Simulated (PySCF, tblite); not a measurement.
# C₂H₇ClF₂Ga₂: geometry, infrared bands and NMR shifts

Wanted: the infrared bands and NMR shifts of C₂H₇ClF₂Ga₂ (`[CH3][Ga@H-]1[F+][Ga@@H-]([CH2]F)[Cl+]1`), by calculation.

Computed with tblite 0.8.0 and PySCF 2.14.0, with density-fitted response routines of our own, on a single molecule in the gas phase. Atoms are numbered from 0 throughout.

### 1 Starting geometry

14 atoms, charge 0, multiplicity 1; geometry from: force field or distance geometry start.

Bonds of the start (Å): C0–Ga1 1.96, Ga1–F2 1.82, F2–Ga3 1.80, Ga3–C4 1.97, C4–F5 1.39, Ga3–Cl6 2.21, Cl6–Ga1 2.21, C0–H7 1.11, C0–H8 1.12, C0–H9 1.10, Ga1–H10 1.61, Ga3–H11 1.60, C4–H12 1.11, C4–H13 1.11.

### 2 Relaxing the molecule with GFN2-xTB

The job: settings as JSON, then the geometry in Å.

```
{"job": {"kind": "relax", "xc": "GFN2-xTB", "basis": "xTB"}, "charge": 0, "multiplicity": 1}
C     -3.056800    -0.409700     0.372200
Ga    -1.227600     0.290000     0.388500
F      0.029200    -0.768900     1.175300
Ga     1.206200     0.305400     0.333200
C      3.053400    -0.383500     0.219800
F      3.871200     0.723400     0.008600
Cl    -0.051000     0.006500    -1.460900
H     -3.549000    -0.147000    -0.588400
H     -3.638900     0.146500     1.154800
H     -3.170100    -1.486400     0.579700
H     -1.109900     1.808500     0.910600
H      1.083200     1.815500     0.851800
H      3.346600    -0.795600     1.203100
H      3.212700    -1.105100    -0.610400
```

Run with:

```console
OMP_NUM_THREADS=1 python probes_run.py task.json out
```

The driver reads the jobs from task.json and runs them one after another.

What it wrote:

```text
step      E/eV     max force
  0    -662.66847    2.970
  1    -662.95532    1.964
  2    -663.23173    0.640
  3    -663.29255    0.587
  4    -663.36290    0.540
  5    -663.42894    0.728
  6    -663.49209    0.809
  7    -663.54956    0.743
  8    -663.60564    0.644
  9    -663.65353    0.675
 10    -663.69944    0.643
 11    -663.73920    0.468
 12    -663.76332    0.296
 13    -663.77849    0.389
 14    -663.79684    0.435
 15    -663.81511    0.312
 16    -663.82749    0.268
 17    -663.83471    0.200
 18    -663.84047    0.188
 19    -663.84657    0.251
 20    -663.85255    0.285
 21    -663.85718    0.230
 22    -663.86062    0.138
 23    -663.86368    0.138
 24    -663.86687    0.187
 25    -663.87029    0.211
 26    -663.87384    0.163
 27    -663.87755    0.162
 28    -663.88141    0.152
 29    -663.88545    0.245
 30    -663.88998    0.282
 31    -663.89459    0.214
 32    -663.89823    0.143
 33    -663.90096    0.180
 34    -663.90393    0.203
 35    -663.90877    0.233
 36    -663.91673    0.261
 37    -663.92615    0.234
 38    -663.93270    0.169
 39    -663.93635    0.148
 40    -663.93942    0.152
 41    -663.94286    0.176
 42    -663.94716    0.206
 43    -663.95167    0.148
 44    -663.95601    0.146
 45    -663.95978    0.180
 46    -663.96513    0.204
 47    -663.96969    0.155
 48    -663.97323    0.135
 49    -663.97614    0.143
 50    -663.97999    0.154
 51    -663.98567    0.197
 52    -663.99186    0.174
 53    -663.99609    0.154
 54    -663.99843    0.162
 55    -664.00158    0.127
 56    -664.00462    0.100
 57    -664.00682    0.098
 58    -664.00870    0.107
 59    -664.01080    0.114
 60    -664.01375    0.137
 61    -664.01770    0.172
 62    -664.02246    0.203
 63    -664.02819    0.228
 64    -664.03517    0.281
 65    -664.03734    0.317
 66    -664.04764    0.188
 67    -664.05228    0.167
 68    -664.05958    0.139
 69    -664.06407    0.142
 70    -664.06876    0.188
 71    -664.07294    0.137
 72    -664.07716    0.165
 73    -664.08024    0.155
 74    -664.08325    0.099
 75    -664.08503    0.101
 76    -664.08616    0.102
 77    -664.08704    0.077
 78    -664.08794    0.075
 79    -664.08871    0.066
 80    -664.08972    0.071
 81    -664.09075    0.074
 82    -664.09171    0.063
 83    -664.09242    0.056
 84    -664.09296    0.048
 85    -664.09332    0.042
 86    -664.09355    0.039
 87    -664.09371    0.033
 88    -664.09391    0.030
 89    -664.09420    0.037
 90    -664.09458    0.045
 91    -664.09492    0.038
 92    -664.09513    0.034
 93    -664.09529    0.028
 94    -664.09547    0.027
 95    -664.09567    0.025
 96    -664.09582    0.024
 97    -664.09594    0.024
 98    -664.09608    0.025
 99    -664.09628    0.037
100    -664.09654    0.040
101    -664.09678    0.038
102    -664.09693    0.022
103    -664.09700    0.021
104    -664.09705    0.020
105    -664.09709    0.018
106    -664.09714    0.017
107    -664.09719    0.014
108    -664.09724    0.014
109    -664.09729    0.017
110    -664.09733    0.014
111    -664.09736    0.013
112    -664.09740    0.014
113    -664.09744    0.014
114    -664.09748    0.016
115    -664.09753    0.019
116    -664.09761    0.021
117    -664.09773    0.021
118    -664.09788    0.018
119    -664.09799    0.018
120    -664.09803    0.011
121    -664.09805    0.010
122    -664.09807    0.011
123    -664.09811    0.013
124    -664.09815    0.016
125    -664.09821    0.016
126    -664.09826    0.017
127    -664.09830    0.012
128    -664.09832    0.008
```

Along the way: (not every step is listed)

```tsv
step	energy from step 0 (eV)	largest force (eV/Å)
0	0.0000	2.9698
1	-0.2869	1.9640
2	-0.5633	0.6396
3	-0.6241	0.5866
4	-0.6944	0.5404
5	-0.7605	0.7276
6	-0.8236	0.8091
7	-0.8811	0.7433
8	-0.9372	0.6437
19	-1.1781	0.2506
30	-1.2215	0.2825
41	-1.2744	0.1757
52	-1.3234	0.1737
63	-1.3597	0.2282
74	-1.4148	0.0994
85	-1.4248	0.0417
96	-1.4274	0.0237
107	-1.4287	0.0140
118	-1.4294	0.0185
123	-1.4296	0.0135
124	-1.4297	0.0163
125	-1.4297	0.0156
126	-1.4298	0.0171
127	-1.4298	0.0120
128	-1.4298	0.0084
```

Close pairs (by a distance rule), those that changed most:

```tsv
bond	before (Å)	after (Å)	change (Å)
Ga1–Ga3	2.434	3.277	+0.842
Ga1–F2	1.822	2.064	+0.242
F2–Ga3	1.802	2.033	+0.231
Ga1–Cl6	2.210	2.313	+0.103
Ga3–H11	1.601	1.532	-0.070
Ga3–Cl6	2.211	2.275	+0.064
Ga1–H10	1.610	1.548	-0.062
C0–Ga1	1.959	2.013	+0.054
```

The next job starts from the end point, and lists it.

### 3 Vibrational analysis with GFN2-xTB

The job: settings as JSON, then the geometry in Å.

```
{"job": {"kind": "ir", "xc": "GFN2-xTB", "basis": "xTB"}, "charge": 0, "multiplicity": 1}
C     -2.461719    -0.860327     0.245856
Ga    -1.756676     1.009461     0.486055
F     -0.076456     0.827321     1.670093
Ga     1.518274     0.937761     0.413379
C      2.353195    -0.890512     0.191713
F      3.633172    -0.339914    -0.095733
Cl    -0.117200     1.421184    -1.092706
H     -2.872427    -0.999717    -0.757033
H     -3.235001    -1.121728     0.970058
H     -1.622026    -1.551364     0.371670
H     -2.238575     2.407658     0.942740
H      2.286112     2.202811     0.808628
H      2.497726    -1.539799     1.060418
H      2.090923    -1.503307    -0.677253
```

What it wrote:

```text
mode    cm-1     km/mol
  1     -14.8      3.57
  2      32.9      0.12
  3      52.6      0.03
  4      72.6      1.49
  5      91.4      1.27
  6     103.4      0.47
  7     113.8      2.29
  8     131.5     13.37
  9     167.8      4.18
 10     181.1      3.11
 11     239.2     55.91
 12     258.4    210.63
 13     292.9     12.37
 14     410.9     44.25
 15     447.8     97.29
 16     478.8    145.27
 17     520.2     57.17
 18     523.1     86.88
 19     537.2     32.77
 20     578.7    125.24
 21     656.2    132.64
 22     671.6    136.73
 23     900.0     48.00
 24    1130.3     17.45
 25    1173.5     16.77
 26    1262.3      7.02
 27    1393.7      2.82
 28    1420.0      1.20
 29    1429.1      2.90
 30    1693.4    328.71
 31    1763.3    263.26
 32    2907.9     15.86
 33    2921.9     11.71
 34    2927.3     11.49
 35    2951.1      9.84
 36    2968.2     14.79
```

The strongest bands and the atoms that carry them (share of the mass-weighted mode):

```tsv
cm⁻¹	km/mol	atoms
258	210.6	F2 38 %, Cl6 33 %, Ga3 14 %, Ga1 12 %
448	97.3	H10 90 %
479	145.3	H11 63 %, C4 14 %, Ga3 11 %
579	125.2	H13 37 %, H12 23 %, C4 22 %, H11 16 %
656	132.6	H7 45 %, H8 27 %, C0 16 %
672	136.7	H9 45 %, H8 24 %, C0 17 %
1693	328.7	H10 98 %
1763	263.3	H11 98 %
```

### 4 Shielding tensors: PBE0/pcSseg-1

The job, as its differences from that of step 3:

```diff
@@ -1,2 +1,2 @@
-{"job": {"kind": "ir", "xc": "GFN2-xTB", "basis": "xTB"}, "charge": 0, "multiplicity": 1}
+{"job": {"kind": "nmr", "xc": "PBE0", "basis": "pcSseg-1"}, "charge": 0, "multiplicity": 1}
 C     -2.461719    -0.860327     0.245856
```

With the program's defaults for keys left out, this is: GIAO PBE0/pcSseg-1 NMR shielding, non-relativistic, gas phase.

What it wrote:

```text
coarse grid: 59416 points
cycle   1  E = -4588.5004098763  dE = -8.335e-01  |g| = 1.544e+00  |ddm| = 3.462e+00
cycle   2  E = -4588.2229359083  dE =  2.775e-01  |g| = 2.079e+00  |ddm| = 1.830e+00
cycle   3  E = -4588.7198682443  dE = -4.969e-01  |g| = 2.800e-01  |ddm| = 1.198e+00
cycle   4  E = -4588.7304599472  dE = -1.059e-02  |g| = 9.832e-02  |ddm| = 1.971e-01
cycle   5  E = -4588.7316776954  dE = -1.218e-03  |g| = 1.008e-02  |ddm| = 5.919e-02
cycle   6  E = -4588.7316925326  dE = -1.484e-05  |g| = 5.632e-03  |ddm| = 1.030e-02
cycle   7  E = -4588.7316970081  dE = -4.476e-06  |g| = 9.129e-04  |ddm| = 3.059e-03
final grid: 121560 points
cycle   8  E = -4588.7317315367  dE = -1.878e-07  |g| = 1.190e-03  |ddm| = 2.030e-03
cycle   9  E = -4588.7317312811  dE =  2.556e-07  |g| = 1.738e-03  |ddm| = 1.760e-03
cycle  10  E = -4588.7317317831  dE = -5.020e-07  |g| = 1.220e-04  |ddm| = 9.676e-04
cycle  11  E = -4588.7317317861  dE = -3.023e-09  |g| = 2.003e-05  |ddm| = 1.131e-04
cycle  12  E = -4588.7317317862  dE = -6.003e-11  |g| = 9.529e-06  |ddm| = 1.947e-05
converged SCF energy = -4588.7317317862

GIAO shielding tensors (ppm)
atom      isotropic    diamagn.    paramagn.     s11        s22        s33       span
  0 C      184.871     255.046     -70.176    176.657    181.203    196.752     20.095
  1 Ga    1419.612    2636.273   -1216.661   1150.950   1255.453   1852.434    701.484
  2 F      334.341     477.565    -143.224    238.847    358.752    405.424    166.576
  3 Ga    1491.776    2635.495   -1143.719   1248.739   1444.101   1782.489    533.749
  4 C       96.381     251.838    -155.457     46.507     71.134    171.502    124.994
  5 F      477.175     471.371       5.804    402.395    494.143    534.988    132.593
  6 Cl     901.598    1151.708    -250.111    693.774    990.628   1020.391    326.618
  7 H       31.189      30.066       1.124     26.320     28.357     38.891     12.571
  8 H       31.091      28.248       2.844     26.175     27.259     39.840     13.665
  9 H       31.114      34.066      -2.951     25.553     30.644     37.147     11.594
 10 H       25.857      27.181      -1.324     19.363     20.370     37.837     18.475
 11 H       26.316      27.330      -1.014     19.862     20.888     38.199     18.337
 12 H       26.105      29.493      -3.389     21.661     26.929     29.724      8.064
 13 H       26.155      31.145      -4.990     21.471     27.411     29.583      8.112
```

Run time: 77 s. Hardware: 1 thread of Arm Neoverse N1, shared host; peak memory 1.1 GiB.

Shifts follow as δ = σ(reference) − σ, with reference shieldings (ppm) from runs at the same level and on the same kind of geometry: 1H TMS 31.72, 13C TMS 186.9, 19F CFCl3 170.9, 35Cl HCl 950. The references are single molecules in the gas phase, so shifts against H2O, NH3, PH3, H3PO4 or CFCl3 are not on the usual liquid scales and can be off by tens of ppm. Atoms listed in one row are averaged.

```tsv
atoms	environment	σ (ppm)	δ (ppm)
C4	sp3 CH2 bonded to F and Ga	96.4	90.5
C0	methyl carbon bonded to Ga	184.9	2.1
H10	hydrogen on a Ga bonded to C, Cl, F, in a 4-membered ring	25.86	5.86
H12	hydrogen on an sp3 CH2 bonded to F and Ga	26.10	5.61
H13	hydrogen on an sp3 CH2 bonded to F and Ga	26.15	5.56
H11	hydrogen on a Ga bonded to C, Cl, F, in a 4-membered ring	26.32	5.40
H7, H8, H9	hydrogen on a methyl carbon bonded to Ga	31.13	0.59
Ga1	Ga bonded to C, Cl, F, H, in a 4-membered ring	1420	–
Ga3	Ga bonded to C, Cl, F, H, in a 4-membered ring	1492	–
F2	fluorine bonded to 2 Ga, in a 4-membered ring	334.3	-163.4
F5	fluorine on an sp3 carbon	477.2	-306.2
Cl6	chlorine bonded to 2 Ga, in a 4-membered ring	902	48
```

Charges from the same density, by scheme (e):

```tsv
atoms	Mulliken	IAO	Hirshfeld	ESP fit
C0	-0.69	-0.71	-0.24	-0.70
Ga1	0.84	0.75	0.44	0.78
F2	-0.56	-0.52	-0.27	-0.43
Ga3	0.87	0.76	0.42	0.69
C4	-0.22	-0.27	-0.09	-0.16
F5	-0.36	-0.33	-0.14	-0.23
Cl6	-0.43	-0.21	-0.10	-0.27
```

Mayer bond orders: C0–Ga1 0.92, Ga1–F2 0.37, F2–Ga3 0.38, Ga3–C4 0.80, C4–F5 0.78, Ga3–Cl6 0.47, Cl6–Ga1 0.44.

### 5 Outcome

| quantity | value |
| --- | --- |
| strongest single infrared mode (GFN2-xTB) | 1693 cm⁻¹, 329 km/mol |
| zero-point energy (GFN2-xTB) | 47.8 kcal/mol |
| 13C shifts against TMS (PBE0/pcSseg-1) | 90.5, 2.1 ppm |
| 1H shifts against TMS (PBE0/pcSseg-1, means over atoms taken as alike) | 5.86, 5.61, 5.56, 5.40, 0.59 ppm |
| 19F shifts against CFCl3 (PBE0/pcSseg-1) | -163.4, -306.2 ppm |
| 35Cl shifts against HCl (PBE0/pcSseg-1) | 48 ppm |
| shieldings of Ga (PBE0/pcSseg-1) | Ga1 1419.6, Ga3 1491.8 ppm |

Relaxing lowered the energy by 1.430 eV in 128 steps; the close pair that moved most is Ga1–Ga3, from 2.434 to 3.277 Å. The lowest mode is slightly imaginary (15i cm⁻¹), a soft motion within the noise of the Hessian, so the minimum is not strictly shown. The strongest single mode, at 1693 cm⁻¹, moves mainly H10. GFN2-xTB is a fitted tight-binding method: band positions and strengths are rough. Its intensities can rank the bands wrongly. At PBE0/pcSseg-1: Shielding is most anisotropic at Ga1 (span 701 ppm, paramagnetic term -1217 ppm). Spin-orbit coupling is left out, which matters for shieldings and couplings at and beside the heavy atoms.
